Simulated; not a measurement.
# Ca3B5: what a guessed cell relaxes into

The task: take a trial cell of Ca3B5 to zero force and stress.

Computed with an electronic-structure code (DFT PBE, scalar-relativistic, plane waves, PAW, unless a step's input says otherwise).

### 1 Starting point

It takes space group P-62m (No. 189, hexagonal). The conventional cell has a = 4.567 Å, b = 4.567 Å, c = 6.641 Å, α = 90.00°, β = 90.00°, γ = 120.00°. Around Ca (site symmetry 3m) lie 2 Ca at 2.19 to 2.27 Å and 6 B at 2.54 to 2.56 Å. Ca (site symmetry -62m) is surrounded by 2 Ca at 2.19 Å and 6 B at 2.64 Å. B (site symmetry -6) is surrounded by 3 B at 2.64 Å and 3 Ca at 2.64 Å. B (site symmetry m2m) is surrounded by 4 B at 2.28 Å and 4 Ca at 2.54 to 2.56 Å.

Coordinates:

```cif
data_structure
_symmetry_space_group_name_H-M 'P-62m'
_symmetry_Int_Tables_number 189
_cell_length_a 4.5667
_cell_length_b 4.5667
_cell_length_c 6.6407
_cell_angle_alpha 90.000
_cell_angle_beta 90.000
_cell_angle_gamma 120.000
_cell_volume 119.94
loop_
_atom_site_label
_atom_site_type_symbol
_atom_site_symmetry_multiplicity
_atom_site_Wyckoff_symbol
_atom_site_fract_x
_atom_site_fract_y
_atom_site_fract_z
_atom_site_occupancy
Ca1 Ca 2 e 0.00000 0.00000 0.67067 1
Ca2 Ca 1 a 0.00000 0.00000 0.00000 1
B1 B 2 c 0.33333 0.66667 0.00000 1
B2 B 3 g 0.49796 0.00000 0.50000 1
```

Recipe of the guess: random cell by space group and Wyckoff sites (P-62m, No. 189). Lengths come from tabulated atomic sizes and are only a guess.

### 2 Probe: one point on a coarse mesh

Contents of input.yaml:

```yaml
crystal:
  lattice:
    - [4.56673209, 0.0, 0.0]
    - [-2.28336605, 3.954906, 0.0]
    - [0.0, 0.0, 6.64072049]
  atoms:
    - { symbol: Ca, position: [0.0, 0.0, 0.67067122] }
    - { symbol: Ca, position: [0.0, 0.0, 0.32932878] }
    - { symbol: Ca, position: [0.0, 0.0, 0.0] }
    - { symbol: B, position: [0.33333333, 0.66666667, 0.0] }
    - { symbol: B, position: [0.66666667, 0.33333333, 0.0] }
    - { symbol: B, position: [0.49795689, 0.0, 0.5] }
    - { symbol: B, position: [0.0, 0.49795689, 0.5] }
    - { symbol: B, position: [0.50204311, 0.50204311, 0.5] }
basis:
  ecutwfc: 420
kpoints:
  mp_grid: { grid: [6, 6, 4] }
hamiltonian:
  xc: pbe
scf:
  occupations: { method: gaussian, width: 0.1 }
  lower_state_search: "off"
output:
  forces: true
  stress: true
  eigenvalues: true
```

Run with:

```sh
> dft run input.yaml --threads 1 --pin off --max-ram 2560MiB --backend cpu --events-out ev --progress --plain --runs-dir out
```

The program printed (excerpt; [...] marks lines left out):

```text
[...]
SCF converged after 7 iterations
Free energy (F): -6214.195305 eV
[...]
E sigma→0 (E₀):  -6214.182026 eV
Entropy (-TS):   -0.026559 eV (-3.320 meV/atom)
Fermi energy:    7.914291 eV
[...]
--- Forces (eV/Å), atoms counted from 1 ---
  atom   1  Ca     0.00000000     0.00000000    -0.36011356
  atom   2  Ca     0.00000000     0.00000000     0.36011356
  atom   3  Ca    -0.00000000    -0.00000000     0.00000000
  atom   4  B     -0.00000000    -0.00000000     0.00000000
  atom   5  B      0.00000000     0.00000000     0.00000000
  atom   6  B      0.11493927     0.00000000     0.00000000
  atom   7  B     -0.05746964     0.09954033     0.00000000
  atom   8  B     -0.05746964    -0.09954033     0.00000000
[...]
--- Stress (GPa, compression-positive) ---
      -14.313942       0.000000       0.000000
       -0.000000     -14.313942       0.000000
        0.000000       0.000000      42.674241
  P = ⅓ Tr σ = 4.6821 GPa (46.821 kbar)
--- Band table (eV; the first three rows and the last of 21) ---
[...]
```

It took 8.2 s on 1 thread of AMD EPYC 7B13 (Zen 3), shared host; peak memory 0.39 GiB.

From the probe: pressure 4.7 GPa, largest force 0.36 eV/Å, gap on this mesh none (metal). A cheap, loose relaxation comes first.

[end of part 1 of 3]
